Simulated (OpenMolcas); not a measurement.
# Rh⁴⁺ among point charges: CASSCF and CASPT2 levels and susceptibility

Aim: the splitting of the states of Rh⁴⁺ in the field of 6 point charges, its lowest levels with spin-orbit coupling and its magnetic susceptibility.

Program: OpenMolcas 26.06. Level of theory: state-averaged CASSCF and CASPT2, spin-orbit coupling by RASSI with atomic mean-field integrals. These are calculated values, not measurements, unless marked.

## Step 1: What is computed

```
Species                           : Rh⁴⁺ (rhodium, Z = 45, 41 electrons)
Basis                             : ANO-RCC-VDZP [6s5p3d1f], 43 functions
Scalar Hamiltonian                : DKH2, point nucleus
Inactive shells                   : 1s 2s 2p 3s 3p 3d 4s 4p
Active space                      : 5 electrons in 5 orbitals (4d)
Some configurations of this space : 4d5
Orbitals                          : optimised for each spin and parity, averaged over all roots
```

Outer shells as boxes (Hund's rule):

4d5
```
4d [↑ ][↑ ][↑ ][↑ ][↑ ]
```

The ion sits among 6 point charges of -1.7 e arranged as a trigonal prism (D3h), 1.88 Å from the ion, with a polar angle of 53.5° against the regular 49.1°.

The work runs as a chain of OpenMolcas steps in one folder; each step below is one input file. Labels, J, g values, rates, χT and fits are worked out afterwards by a script from the matrices that RASSI stores.

## Step 2: Basis and integrals

The input, a.inp:

```
&GATEWAY
Coord
1

Rh 0.0 0.0 0.0
Basis=ANO-RCC-VDZP
Group=NoSym
NoMove
AngMom=0.0 0.0 0.0
AMFI
XField
6 Angstrom 0
1.511622 0.000000 1.117766 -1.700000
-0.755811 1.309103 1.117766 -1.700000
-0.755811 -1.309103 1.117766 -1.700000
1.511622 0.000000 -1.117766 -1.700000
-0.755811 1.309103 -1.117766 -1.700000
-0.755811 -1.309103 -1.117766 -1.700000
&SEWARD
```

Run with:

```bash
> OMP_NUM_THREADS=1 MOLCAS_MEM=1689 MOLCAS_PROJECT=a pymolcas a.inp > a.log
```

The program printed:

```text
Basis set label: RH.ANO-RCC...6S5P3D1F.

      Electronic valence basis set:
      ------------------
      Associated Effective Charge  45.000000 au
      Associated Actual Charge     45.000000 au
      Nuclear Model: Point charge

      Shell  nPrim  nBasis  Cartesian Spherical Contaminant
         s      21       6        X
         p      18       5        X
         d      13       3                 X
         f       6       1                 X
                  Relativistic Douglas-Kroll-Hess integrals:
                    - DKH order of Hamiltonian: 2
                    - DKH order of Properties : 0
                  Atomic mean-field integrals
```

## Step 3: Reference wave functions, sextets, 1 root

The input, a.inp:

```
&RASSCF
FileOrb=start.orb
Symmetry=1
Spin=6
nActEl=5 0 0
Inactive=18
Ras2=5
CIRoot=1 1 1
SDav=1
CIMx=300
Iter=120 100
PrWF=0.3
OrbListing=Nothing
MaxOrb=0
>>> COPY $Project.JobIph JOB001
```

start.orb holds the contracted functions of the basis, ordered by shell, or the orbitals of the step before.

The program printed:

```text
Wave function specifications:
      -----------------------------

      Number of closed shell electrons          36
      Number of electrons in active shells       5
      Max number of holes in RAS1 space          0
      Max nr of electrons in RAS3 space          0
      Number of inactive orbitals               18
      Number of active orbitals                  5
      Number of secondary orbitals              20
      Spin quantum number                      2.5
      State symmetry                             1
Orbital specifications:
      -----------------------

      Symmetry species                           1
                                                 a
      Frozen orbitals                            0
      Inactive orbitals                         18
      Active orbitals                            5
      RAS1 orbitals                              0
      RAS2 orbitals                              5
      RAS3 orbitals                              0
      Secondary orbitals                        20
      Deleted orbitals                           0
      Number of basis functions                 43
      Number of CSFs                             1
      Number of root(s) required                 1
      Iter CI   SX   CI       RASSCF       Energy    max ROT     max BLB   max BLB  Level Ln srch  Step   QN
          iter iter root      energy       change     param      element    value   shift minimum  type update
 Nr of preliminary CI iterations:   1
      Total energies have been shifted. Add                -4000.00 au
        1   1    7    1  -787.95391257    0.00E+00   2.17E-01*  22  35 1  4.43E-01*  0.01   0.00    SX    NO
        2   1    8    1  -788.44330686   -4.89E-01* -2.22E-02   17  30 1  1.65E-01*  0.20   0.00    SX    NO
        3   1    7    1  -788.45689313   -1.36E-02*  9.60E-03   22  35 1  1.55E-02*  0.16   0.00    SX    NO
        4   1    6    1  -788.45755865   -6.66E-04* -1.82E-03   17  30 1  8.67E-03*  0.17   0.00    SX    NO
        5   1    6    1  -788.45760597   -4.73E-05*  5.41E-04   18  31 1 -1.56E-03*  0.17   0.80    QN   YES
        6   1    5    1  -788.45760997   -4.00E-06* -4.38E-05   19  30 1  7.43E-05   0.17   1.04    QN   YES
        7   1    4    1  -788.45761001   -3.11E-08* -1.08E-05   16  23 1  1.31E-05   0.17   1.16    QN   YES
        8   1    3    1  -788.45761001   -8.90E-10  -9.10E-07   16  23 1  1.93E-06   0.17   1.05    QN   YES
      Convergence after  8 iterations
        9   1    3    1  -788.45761001   -9.09E-13  -9.10E-07   17  19 1 -4.71E-07   0.17   1.05    QN   YES
      Natural orbitals and occupation numbers for root  1
      sym 1:   1.000000   1.000000   1.000000   1.000000   1.000000
::    RASSCF root number  1 Total energy:  -4788.45761001
```

## Step 4: CASSCF: quartets, 24 roots

The input, a.inp:

```
&RASSCF
FileOrb=start.orb
Symmetry=1
Spin=4
nActEl=5 0 0
Inactive=18
Ras2=5
CIRoot=24 24 1
SDav=24
CIMx=300
Iter=120 100
PrWF=0.3
OrbListing=Nothing
MaxOrb=0
>>> COPY $Project.JobIph JOB002
```

Run with:

```bash
> OMP_NUM_THREADS=1 MOLCAS_MEM=1689 MOLCAS_PROJECT=a pymolcas a.inp > a.log
```

The program printed, shortened:

```text
[...]
      Number of active orbitals                  5
[...]
      Spin quantum number                      1.5
[...]
      Active orbitals                            5
[...]
      Number of CSFs                            24
      Number of root(s) required                24
[...]
      Convergence after  7 iterations
[...]
      Natural orbitals and occupation numbers for root  1
      sym 1:   1.781116   0.221529   1.097033   0.902967   0.997355
      Natural orbitals and occupation numbers for root  2
      sym 1:   1.097033   1.781116   0.902967   0.221529   0.997355
      Natural orbitals and occupation numbers for root  3
      sym 1:   1.204177   0.795823   1.000000   0.795823   1.204177
::    RASSCF root number  1 Total energy:  -4788.33384694
::    RASSCF root number  2 Total energy:  -4788.33384694
::    RASSCF root number  3 Total energy:  -4788.32412072
[...]
::    RASSCF root number 21 Total energy:  -4788.22444074
::    RASSCF root number 22 Total energy:  -4788.22443764
::    RASSCF root number 23 Total energy:  -4788.22203743
::    RASSCF root number 24 Total energy:  -4788.22203743
```

## Step 5: CASSCF: doublets, 75 roots

The input, a.inp:

```
&RASSCF
FileOrb=start.orb
Symmetry=1
Spin=2
nActEl=5 0 0
Inactive=18
Ras2=5
CIRoot=75 75 1
SDav=75
CIMx=300
Iter=120 100
PrWF=0.3
OrbListing=Nothing
MaxOrb=0
>>> COPY $Project.JobIph JOB003
```

Run with:

```bash
> OMP_NUM_THREADS=1 MOLCAS_MEM=1689 MOLCAS_PROJECT=a pymolcas a.inp > a.log
```

The program printed, shortened:

```text
[...]
      Number of active orbitals                  5
[...]
      Spin quantum number                      0.5
[...]
      Active orbitals                            5
[...]
      Number of CSFs                            75
      Number of root(s) required                75
[...]
      Convergence after  7 iterations
[...]
      Natural orbitals and occupation numbers for root  1
      sym 1:   0.295081   0.294844   0.956511   1.805367   1.648198
      Natural orbitals and occupation numbers for root  2
      sym 1:   1.648198   0.295081   0.294844   1.805366   0.956511
      Natural orbitals and occupation numbers for root  3
      sym 1:   1.467312   0.622820   0.622821   1.143524   1.143524
::    RASSCF root number  1 Total energy:  -4788.27772734
::    RASSCF root number  2 Total energy:  -4788.27772734
::    RASSCF root number  3 Total energy:  -4788.27106889
[...]
::    RASSCF root number 27 Total energy:  -4788.21608575
::    RASSCF root number 28 Total energy:  -4788.21566864
::    RASSCF root number 29 Total energy:  -4788.21566864
::    RASSCF root number 30 Total energy:  -4788.21560447
```

## Step 6: State interaction with spin-orbit coupling

The input, a.inp:

```
&RASSI
NrOfJobIphs=3 1 24 75
1
1 2 3 4 5 6 7 8 9 10 11 12 13 14 15 16 17 18 19 20 21 22 23 24
1 2 3 4 5 6 7 8 9 10 11 12 13 14 15 16 17 18 19 20 21 22 23 24 25 26 27
28 29 30 31 32 33 34 35 36 37 38 39 40 41 42 43 44 45 46 47 48 49 50 51
52 53 54 55 56 57 58 59 60 61 62 63 64 65 66 67 68 69 70 71 72 73 74 75
IphNames
JOB001
JOB002
JOB003
EJob
SpinOrbit
DIPRint=1.0
SOCoupling=1000.0
Subsets=2
Property=9
'ANGMOM' 1 'ANGMOM' 2 'ANGMOM' 3 'MLTPL  1' 1 'MLTPL  1' 2 'MLTPL  1' 3
'AMFI' 1 'AMFI' 2 'AMFI' 3
SOProperty=3
'ANGMOM' 1 'ANGMOM' 2 'ANGMOM' 3
```

Run with:

```bash
> OMP_NUM_THREADS=1 MOLCAS_MEM=1689 MOLCAS_PROJECT=a pymolcas a.inp > a.log
```

The program printed:

```text
SPIN-FREE ENERGIES:
  (Shifted by EMIN (a.u.) =      -4788.4576100064)

 SF State       Relative EMIN(au)   Rel lowest level(eV)    D:o, cm**(-1)      L_eff

     1             0.0000000000        0.0000000000              0.0000         0.0
     2             0.1237630620        3.3677644821          27162.8524         3.4
     3             0.1237630626        3.3677644996          27162.8525         3.4
     4             0.1334892840        3.6324284658          29297.5114         3.9
     5             0.1336485990        3.6367636473          29332.4770         3.9
     6             0.1369039272        3.7253456411          30046.9390         4.0
     7             0.1369039272        3.7253456411          30046.9390         4.0
     8             0.1371224910        3.7312930650          30094.9082         4.0
     9             0.1375936934        3.7441151369          30198.3251         4.0
    10             0.1375936934        3.7441151369          30198.3251         4.0
    11             0.1603285900        4.3627631878          35188.0582         1.0
    12             0.1611743188        4.3857766430          35373.6742         2.1
    13             0.1611743188        4.3857766430          35373.6742         2.1
    14             0.1683364478        4.5806680996          36945.5798         2.0
    15             0.1687561169        4.5920878786          37037.6865         2.0
    16             0.1687561169        4.5920878786          37037.6865         2.0
    17             0.1759308291        4.7873217423          38612.3539         2.1
    18             0.1759308302        4.7873217722          38612.3541         2.1
    26             0.1798826703        4.8948568192          39479.6827         5.3
    27             0.1798826707        4.8948568322          39479.6828         5.3
    28             0.1865411125        5.0760422642          40941.0419         5.6
    29             0.1867458922        5.0816146025          40985.9858         5.6
    30             0.1867892396        5.0827941457          40995.4995         5.8
    31             0.1867892396        5.0827941457          40995.4995         5.8
    32             0.1896749170        5.1613174265          41628.8325         5.7
    33             0.1896749177        5.1613174458          41628.8326         5.7
    34             0.1954332622        5.3180099827          42892.6432         6.0
    35             0.1964568851        5.3458641819          43117.3024         6.0
    36             0.1964568851        5.3458641819          43117.3024         6.0
    37             0.1976763662        5.3790479536          43384.9476         6.0
    38             0.1976764661        5.3790506705          43384.9695         6.0
    39             0.2061037331        5.6083682877          45234.5408         2.9
    40             0.2061037331        5.6083682877          45234.5408         2.9
    41             0.2146249322        5.8402419280          47104.7279         3.6
    42             0.2146249322        5.8402419280          47104.7279         3.6
    43             0.2205137792        6.0004856186          48397.1804         3.8
    44             0.2206862164        6.0051778728          48435.0260         3.7
    45             0.2245131161        6.1093131194          49274.9334         2.0
    19             0.2262956021        6.1578170358          49666.1439         3.0
    20             0.2262956021        6.1578170358          49666.1439         3.0
Eigenvalues of complex Hamiltonian:
   -----------------------------------
  (Shifted by EMIN (a.u.) =      -4788.4576100064)

 SO State       Relative EMIN(au)   Rel lowest level(eV)    D:o, cm**(-1)     J-value

     1            -0.0017366379        0.0000000000              0.0000         1.2
     2            -0.0017366379        0.0000000000              0.0000         1.2
     3            -0.0016978766        0.0010547491              8.5071         2.1
     4            -0.0016978766        0.0010547491              8.5071         2.1
     5            -0.0016796033        0.0015519918             12.5177         2.5
     6            -0.0016796033        0.0015519918             12.5177         2.5
     7             0.1205634289        3.3279543562          26841.7621         3.4
     8             0.1205634289        3.3279543562          26841.7621         3.4
     9             0.1209986738        3.3397979741          26937.2873         3.2
    10             0.1209986738        3.3397979741          26937.2873         3.2
    11             0.1216052413        3.3563035159          27070.4135         3.6
    12             0.1216052413        3.3563035159          27070.4135         3.6
    13             0.1217781048        3.3610073709          27108.3526         3.5
    14             0.1217781048        3.3610073709          27108.3526         3.5
    15             0.1305554876        3.5998521244          29034.7655         2.2
    16             0.1305554876        3.5998521244          29034.7655         2.2
    17             0.1307131672        3.6041428060          29069.3722         2.7
    18             0.1307131672        3.6041428060          29069.3722         2.7
    19             0.1307997677        3.6064993253          29088.3788         2.6
    20             0.1307997677        3.6064993253          29088.3788         2.6
    21             0.1323451839        3.6485522429          29427.5584         2.8
    22             0.1323451839        3.6485522429          29427.5584         2.8
    23             0.1346423175        3.7110604314          29931.7210         4.3
    24             0.1346423175        3.7110604314          29931.7210         4.3
    25             0.1349968729        3.7207083760          30009.5369         4.2
    26             0.1349968729        3.7207083760          30009.5369         4.2
    27             0.1351929225        3.7260431565          30052.5648         3.6
    28             0.1351929225        3.7260431565          30052.5648         3.6
    29             0.1352788477        3.7283812993          30071.4232         2.0
    30             0.1352788477        3.7283812993          30071.4232         2.0
    31             0.1355874231        3.7367780644          30139.1477         3.5
    32             0.1355874231        3.7367780644          30139.1477         3.5
    33             0.1356277814        3.7378762714          30148.0053         4.0
    34             0.1356277814        3.7378762714          30148.0053         4.0
    35             0.1358154584        3.7429832217          30189.1956         2.9
    36             0.1358154584        3.7429832217          30189.1956         2.9
    37             0.1358973550        3.7452117414          30207.1699         3.6
    38             0.1358973550        3.7452117414          30207.1699         3.6
    39             0.1359868786        3.7476478019          30226.8180         4.0
    40             0.1359868786        3.7476478019          30226.8180         4.0
    41             0.1366949749        3.7669160861          30382.2272         3.2
Weights of the five most important spin-orbit-free states for each spin-orbit state.

 SO State  Total energy (au)           Spin-free states, spin, and weights
 -------------------------------------------------------------------------------------------------------
    1        -0.001737       1 2.5  0.9886   17 1.5  0.0026   18 1.5  0.0026    2 1.5  0.0023    3 1.5  0.0023
    2        -0.001737       1 2.5  0.9886   17 1.5  0.0026   18 1.5  0.0026    2 1.5  0.0023    3 1.5  0.0023
    3        -0.001698       1 2.5  0.9891   11 1.5  0.0041   17 1.5  0.0017   18 1.5  0.0017    2 1.5  0.0014
    4        -0.001698       1 2.5  0.9891   11 1.5  0.0041   17 1.5  0.0017   18 1.5  0.0017    2 1.5  0.0014
    5        -0.001680       1 2.5  0.9893   11 1.5  0.0061   17 1.5  0.0012   18 1.5  0.0012    2 1.5  0.0009
    6        -0.001680       1 2.5  0.9893   11 1.5  0.0061   17 1.5  0.0012   18 1.5  0.0012    2 1.5  0.0009
    7         0.120563       2 1.5  0.4723    3 1.5  0.4723   39 0.5  0.0084   40 0.5  0.0084   46 0.5  0.0066
    8         0.120563       2 1.5  0.4723    3 1.5  0.4723   39 0.5  0.0084   40 0.5  0.0084   46 0.5  0.0066
    9         0.120999       2 1.5  0.4487    3 1.5  0.4487   12 1.5  0.0137   13 1.5  0.0137   26 0.5  0.0110
   10         0.120999       2 1.5  0.4487    3 1.5  0.4487   12 1.5  0.0137   13 1.5  0.0137   26 0.5  0.0110
   11         0.121605       2 1.5  0.4794    3 1.5  0.4794   15 1.5  0.0072   16 1.5  0.0072   39 0.5  0.0053
   12         0.121605       2 1.5  0.4794    3 1.5  0.4794   15 1.5  0.0072   16 1.5  0.0072   39 0.5  0.0053
```

These steps: 26 s of run time, 1 thread, shared host.

States without spin-orbit coupling:

| state | degeneracy | E (cm-1) | free-ion L (%) |
| --- | --- | --- | --- |
| 6A1 | 1 | 0 | S (100) |
| 4E | 2 | 27163 | G (73) |
| 4A2 | 1 | 29298 | G (96) |
| 4A1 | 1 | 29332 | G (96) |
| 4E | 2 | 30047 | G (100) |
| 4A1 | 1 | 30095 | G (100) |
| 4E | 2 | 30198 | G (100) |
| 4A2 | 1 | 35188 | P (100) |
| 4E | 2 | 35374 | D (77) |
| 4A1 | 1 | 36946 | D (100) |
| 4E | 2 | 37038 | D (100) |
| 4E | 2 | 38612 | P (63) |
| 2E | 2 | 39480 | I (64) |
| 2A1 | 1 | 40941 | I (82) |
| 2A2 | 1 | 40986 | I (82) |
| 2E | 2 | 40995 | I (85) |
| 2E | 2 | 41629 | I (85) |
| 2A1 | 1 | 42893 | I (98) |
| 2E | 2 | 43117 | I (100) |
| doublet | 2 | 43385 | I (100) |
| 2E | 2 | 45235 | D (57) |
| 2E | 2 | 47105 | D (60) |
| 2A1 | 1 | 48397 | F (56) |
| 2A2 | 1 | 48435 | F (56) |

With spin-orbit coupling:

```json
{"E (cm-1)": "0.0", "Degeneracy": "2", "Label": "E1/2", "2S+1": "6", "g": "0.00 0.00 9.99"}
{"E (cm-1)": "8.5", "Degeneracy": "2", "Label": "E3/2", "2S+1": "6", "g": "0.00 0.00 5.99"}
{"E (cm-1)": "12.5", "Degeneracy": "2", "Label": "E1/2", "2S+1": "6", "g": "2.00 5.99 5.99"}
{"E (cm-1)": "26842", "Degeneracy": "2", "Label": "E1/2", "2S+1": "4", "g": "0.72 1.94 1.94"}
{"E (cm-1)": "26937", "Degeneracy": "2", "Label": "E1/2", "2S+1": "4", "g": "0.00 0.00 7.83"}
{"E (cm-1)": "27070", "Degeneracy": "2", "Label": "E3/2", "2S+1": "4", "g": "0.00 0.00 3.96"}
{"E (cm-1)": "27108", "Degeneracy": "2", "Label": "E1/2", "2S+1": "4", "g": "2.43 2.43 3.25"}
{"E (cm-1)": "29035", "Degeneracy": "2", "Label": "E1/2", "2S+1": "4", "g": "1.52 1.52 2.60"}
{"E (cm-1)": "29069", "Degeneracy": "2", "Label": "E3/2", "2S+1": "4", "g": "0.00 0.00 11.87"}
{"E (cm-1)": "29088", "Degeneracy": "2", "Label": "E1/2", "2S+1": "4", "g": "1.53 1.53 6.77"}
{"E (cm-1)": "29428", "Degeneracy": "2", "Label": "E3/2", "2S+1": "4", "g": "0.00 0.00 0.08"}
{"E (cm-1)": "29932", "Degeneracy": "2", "Label": "E1/2", "2S+1": "4", "g": "0.07 2.73 2.73"}
{"E (cm-1)": "30010", "Degeneracy": "2", "Label": "E3/2", "2S+1": "4", "g": "0.00 0.00 4.08"}
{"E (cm-1)": "30053", "Degeneracy": "2", "Label": "E1/2", "2S+1": "4", "g": "1.66 1.66 2.73"}
{"E (cm-1)": "30071", "Degeneracy": "2", "Label": "E1/2", "2S+1": "4", "g": "0.12 0.12 13.38"}
{"E (cm-1)": "30139", "Degeneracy": "2", "Label": "E1/2", "2S+1": "4", "g": "1.38 1.38 6.91"}
{"E (cm-1)": "30148", "Degeneracy": "2", "Label": "E1/2", "2S+1": "4", "g": "0.59 1.51 1.51"}
{"E (cm-1)": "30189", "Degeneracy": "2", "Label": "E3/2", "2S+1": "4", "g": "0.00 0.00 8.21"}
{"E (cm-1)": "30207", "Degeneracy": "2", "Label": "E1/2", "2S+1": "4", "g": "0.69 0.69 5.33"}
{"E (cm-1)": "30227", "Degeneracy": "2", "Label": "E3/2", "2S+1": "4", "g": "0.00 0.00 2.03"}
{"E (cm-1)": "30382", "Degeneracy": "2", "Label": "E1/2", "2S+1": "4", "g": "0.43 0.43 8.74"}
{"E (cm-1)": "33281", "Degeneracy": "2", "Label": "E3/2", "2S+1": "4", "g": "0.00 0.00 5.33"}
{"E (cm-1)": "33530", "Degeneracy": "2", "Label": "E1/2", "2S+1": "4", "g": "1.68 3.68 3.68"}
{"E (cm-1)": "33866", "Degeneracy": "2", "Label": "E1/2", "2S+1": "4", "g": "0.00 0.00 7.85"}
```

The table of states holds 24 of 66 computed; the rest, higher up, is left out. Labels of spin-orbit levels are those of the rotation subgroup (D3 for D3h). Principal g values are given for doublets only; a zero marks a field direction without first-order Zeeman splitting.

Powder χT (cm³ K/mol): 3.52 at 2 K, 3.97 at 5 K, 4.23 at 10 K, 4.33 at 20 K, 4.36 at 50 K, 4.37 at 100 K, 4.37 at 150 K, 4.37 at 200 K, 4.37 at 250 K, 4.37 at 300 K.

Orbitals of the lowest block (energies include the constant potential of the surroundings):

```csv
shell,space,energy (hartree),mean occupation,⟨r²⟩ (bohr²)
1s,inactive,-856.5402,2.000,0.00140
2s,inactive,-126.4434,2.000,0.0236
2p,inactive,-113.0508,6.000,0.0187
3s,inactive,-23.1600,2.000,0.173
3p,inactive,-18.6295,6.000,0.175
3d,inactive,-11.3634,10.000,0.163
4s,inactive,-2.7674,2.000,1.08
4p,inactive,-1.3558,6.000,1.28
4d,RAS2,,5.000,2.01
```

[end of part 1 of 2]

Timing: of two timed runs behind this, the shorter took 9.8 s of wall time and the longer 26 s, on one thread (processor not recorded).
